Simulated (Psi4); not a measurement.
# C2H3ClSi (SMILES ClC1=C[SiH2]1) at BLYP/def2-SVP

Aim: the energy change on altering one bond length of C2H3ClSi at BLYP/def2-SVP, from 2 runs. 

Program for the calculation: Psi4 1.11.

**1. The structure to begin with**

C2H3ClSi: 7 atoms, total charge 0, spin state singlet. As SMILES, `ClC1=C[SiH2]1`. The coordinates come from a PBE0-D4/def2-TZVP relaxation.

Bond lengths: Cl1–C2 1.700 Å, C2–C3 1.327 Å, C2–Si4 1.804 Å, C3–Si4 1.819 Å, C3–H5 1.082 Å, Si4–H6 1.482 Å, Si4–H7 1.482 Å. Some angles: Cl1–C2–C3 135.8°, Cl1–C2–Si4 155.1°, C3–C2–Si4 69.2°, C2–C3–Si4 67.9°, C2–Si4–C3 43.0°, C2–C3–H5 137.0°, Si4–C3–H5 155.1°, C2–Si4–H6 121.6°, C2–Si4–H7 121.6°, C3–Si4–H6 121.6°.

**2. The energy at BLYP/def2-SVP**

Input file job.inp:

```
memory 1600 mb

molecule system {
  0 1
  Cl    -1.169200    -2.293300     0.411500
  C     -0.358000    -0.819900     0.163200
  C      0.836800    -0.330000     0.466700
  Si    -0.185900     0.871600    -0.438900
  H      1.727500    -0.673800     0.975600
  H     -0.837800     2.011300     0.248800
  H      0.047800     1.166200    -1.872600
  symmetry c1
}

set basis def2-SVP
set puream true
set e_convergence 1e-09
set d_convergence 1e-08
set scf_type pk
set dft_radial_points 99
set dft_spherical_points 590

e, wfn = energy('blyp', return_wfn=True)
oeprop(wfn, 'MULLIKEN_CHARGES', 'LOWDIN_CHARGES', 'DIPOLE', title='BLYP')
```

Started as:

```sh
$ psi4 -n 1 job.inp job.out
```

job.out (excerpt; [...] marks lines left out):

```text
[...]
  Running in c1 symmetry.
[...]
  Nuclear repulsion =  179.922318629891919
[...]
  Multiplicity = 1
[...]
  Nalpha       = 23
  Nbeta        = 23
[...]
    Number of basis functions: 79
[...]
   @RKS iter   1:  -826.75701543283344    4.58229e-01   1.20844e-02 DIIS/ADIIS
[...]
   @RKS iter  12:  -827.28863465471420   -7.84439e-12   8.19043e-09 DIIS
[...]
    Orbital Energies [Eh]
    ---------------------
    Doubly Occupied:
       1A   -100.713208     2A    -65.483754     3A     -9.970550
       4A     -9.933655     5A     -9.180154     6A     -7.019380
       7A     -7.008609     8A     -7.007104     9A     -5.073401
      10A     -3.496161    11A     -3.495776    12A     -3.494205
      13A     -0.792079    14A     -0.706059    15A     -0.485989
      16A     -0.461469    17A     -0.417374    18A     -0.345618
      19A     -0.333516    20A     -0.302824    21A     -0.261595
      22A     -0.233001    23A     -0.229842
[...]
  @RKS Final Energy:  -827.28863465471420
   => Energetics <=
    Nuclear Repulsion Energy =            179.9223186298919188
    One-Electron Energy =               -1497.9628834675934286
    Two-Electron Energy =                 551.8083583691912963
    DFT Exchange-Correlation Energy =     -61.0564281862039024
    Empirical Dispersion Energy =           0.0000000000000000
    VV10 Nonlocal Energy =                  0.0000000000000000
    Total Energy =                       -827.2886346547142011
[...]
 Multipole Moments:
 ------------------------------------------------------------------------------------
     Multipole            Electronic (a.u.)      Nuclear  (a.u.)        Total (a.u.)
 ------------------------------------------------------------------------------------
 L = 1.  Multiply by 2.5417464519 to convert [e a0] to [Debye]
 Dipole X            :         -2.5677719            2.7853499            0.2175780
 Dipole Y            :         -5.6466191            5.8962282            0.2496091
 Dipole Z            :          1.1776311           -1.1862244           -0.0085934
 Magnitude           :                                                    0.3312382
[...]
  Mulliken Charges: (a.u.)
   Center  Symbol    Alpha    Beta     Spin     Total
       1    CL     8.53063  8.53063  0.00000 -0.06127
       2     C     2.99012  2.99012  0.00000  0.01977
       3     C     3.05198  3.05198  0.00000 -0.10395
       4    SI     6.84198  6.84198  0.00000  0.31605
       5     H     0.50677  0.50677  0.00000 -0.01355
       6     H     0.53926  0.53926  0.00000 -0.07852
       7     H     0.53926  0.53926  0.00000 -0.07852
   Total alpha = 23.00000, Total beta = 23.00000, Total charge =  0.00000
  Lowdin Charges: (a.u.)
[...]
```

Wall time 10 s (1 thread of Intel Xeon Platinum 8488C (Sapphire Rapids), shared host); peak memory 1 GiB.

**3. The distorted shape: energy and gradient at BLYP/def2-SVP**

Input file c2h3clsi.xyz:

```xyz
7
C2H3ClSi
Cl    -1.881732    -2.018271     0.004396
C     -1.070532    -0.544871    -0.243904
C      0.124268    -0.054971     0.059596
Si    -0.898432     1.146629    -0.846004
H      1.727500    -0.673800     0.975600
H     -1.550332     2.286329    -0.158304
H     -0.664732     1.441229    -2.279704
```

Input file c2h3clsi.py:

```python
import psi4

psi4.set_memory(1600000000)
psi4.set_num_threads(1)
psi4.core.set_output_file('output.dat', False)

with open('c2h3clsi.xyz') as f:
    atoms = ''.join(f.readlines()[2:])
geom = psi4.geometry('0 1\n' + atoms + 'symmetry c1\nno_reorient\nno_com')

psi4.set_options({
    'basis': 'def2-SVP',
    'puream': True,
    'e_convergence': 1e-09,
    'd_convergence': 1e-08,
    'scf_type': 'pk',
    'dft_radial_points': 99,
    'dft_spherical_points': 590,
})

energy_value = psi4.gradient("BLYP", molecule=geom)
print('gradient / Eh bohr^-1')
print(energy_value.np.round(6))
for k, v in sorted(psi4.core.scalar_variables().items()):
    print(f'{k:45s} {v:18.10f}')
```

Started as:

```sh
$ python c2h3clsi.py
```

output.dat (excerpt; [...] marks lines left out):

```text
[...]
  Running in c1 symmetry.
[...]
  Nuclear repulsion =  177.189739206301880
[...]
  Multiplicity = 1
[...]
  Nalpha       = 23
  Nbeta        = 23
[...]
    Number of basis functions: 79
[...]
   @RKS iter   1:  -826.53368432166894    5.23040e-01   1.25501e-02 ADIIS/DIIS
[...]
   @RKS iter  14:  -827.17562857396535   -1.13687e-11   5.87244e-09 DIIS
[...]
  @RKS Final Energy:  -827.17562857396535
   => Energetics <=
    Nuclear Repulsion Energy =            177.1897392063018799
    One-Electron Energy =               -1492.0893170639708387
    Two-Electron Energy =                 548.6233995020212433
    DFT Exchange-Correlation Energy =     -60.8994502183177175
    Empirical Dispersion Energy =           0.0000000000000000
    VV10 Nonlocal Energy =                  0.0000000000000000
    Total Energy =                       -827.1756285739653549
[...]
 Multipole Moments:
 ------------------------------------------------------------------------------------
     Multipole            Electronic (a.u.)      Nuclear  (a.u.)        Total (a.u.)
 ------------------------------------------------------------------------------------
 L = 1.  Multiply by 2.5417464519 to convert [e a0] to [Debye]
 Dipole X            :         95.6171973          -95.8707952           -0.2535979
 Dipole Y            :         35.9162512          -35.5326999            0.3835514
 Dipole Z            :         26.8354467          -27.0940995           -0.2586528
 Magnitude           :                                                    0.5275650
[...]
  -Total Gradient:
     Atom            X                  Y                   Z
    ------   -----------------  -----------------  -----------------
       1        0.012594489778     0.012484382000     0.000280283229
       2       -0.006360909183     0.025853719336    -0.012944851374
       3       -0.060471484767     0.012984933236    -0.030431587737
       4       -0.002858046321    -0.027074072833     0.009600567178
       5        0.053630887728    -0.018768533289     0.029874075076
       6        0.003222866322    -0.004162795034    -0.001759636278
       7        0.000241430679    -0.001312108941     0.005378634414
[...]
```

The script printed:

```text
gradient / Eh bohr^-1
[[ 0.012594  0.012484  0.00028 ]
 [-0.006361  0.025854 -0.012945]
 [-0.060471  0.012985 -0.030432]
 [-0.002858 -0.027074  0.009601]
 [ 0.053631 -0.018769  0.029874]
 [ 0.003223 -0.004163 -0.00176 ]
 [ 0.000241 -0.001312  0.005379]]
CURRENT ENERGY                                   -827.1756285740
CURRENT REFERENCE ENERGY                         -827.1756285740
DD SOLVATION ENERGY                                 0.0000000000
DFT FUNCTIONAL TOTAL ENERGY                      -827.1756285740
DFT TOTAL ENERGY                                 -827.1756285740
DFT VV10 ENERGY                                     0.0000000000
DFT XC ENERGY                                     -60.8994502183
GRID ELECTRONS ALPHA                               22.9999999717
GRID ELECTRONS BETA                                22.9999999717
GRID ELECTRONS TOTAL                               45.9999999434
NUCLEAR REPULSION ENERGY                          177.1897392063
ONE-ELECTRON ENERGY                             -1492.0893170640
PCM POLARIZATION ENERGY                             0.0000000000
PE ENERGY                                           0.0000000000
SCF ITERATION ENERGY                             -827.1756285740
SCF ITERATIONS                                     14.0000000000
SCF TOTAL ENERGY                                 -827.1756285740
TWO-ELECTRON ENERGY                               548.6233995020
XC GRID RADIAL POINTS                              99.0000000000
XC GRID SPHERICAL POINTS                          590.0000000000
XC GRID TOTAL POINTS                           387834.0000000000
```

Run time: 15 s. Hardware: 1 thread of Intel Xeon Platinum 8488C (Sapphire Rapids), shared host; peak memory 0.99 GiB.

**4. Summary of results**

At BLYP/def2-SVP:

| quantity | value |
| --- | --- |
| first shape: total energy | -827.28863 Eh |
| first shape: dipole moment | 0.84 D |
| first shape: HOMO energy | -6.25 eV |
| first shape: LUMO energy | -0.97 eV |
| first shape: HOMO–LUMO gap | 5.29 eV |
| distorted shape: total energy | -827.17563 Eh |
| distorted shape: dipole moment | 1.34 D |
| distorted shape: HOMO energy | -6.32 eV |
| distorted shape: LUMO energy | -3.16 eV |
| distorted shape: HOMO–LUMO gap | 3.16 eV |
| distorted shape: largest force on an atom | 3.545 eV/Å |
| energy change with the C3–H5 bond stretched from 1.082 to 1.947 Å | 3.075 eV |

In words: One bond (distorted shape) is far stretched, which a spin-restricted single reference describes badly; a broken-symmetry solution may lie lower. With the C3–H5 bond stretched from 1.082 to 1.947 Å the energy rises by 3.08 eV (297 kJ/mol). The first shape isn't relaxed at this level, so the change isn't measured from a minimum. A restricted reference can't describe the breaking bond well at this length. Mulliken charges (first shape) run from -0.10 on C3 to +0.32 on Si4; they depend strongly on the basis.
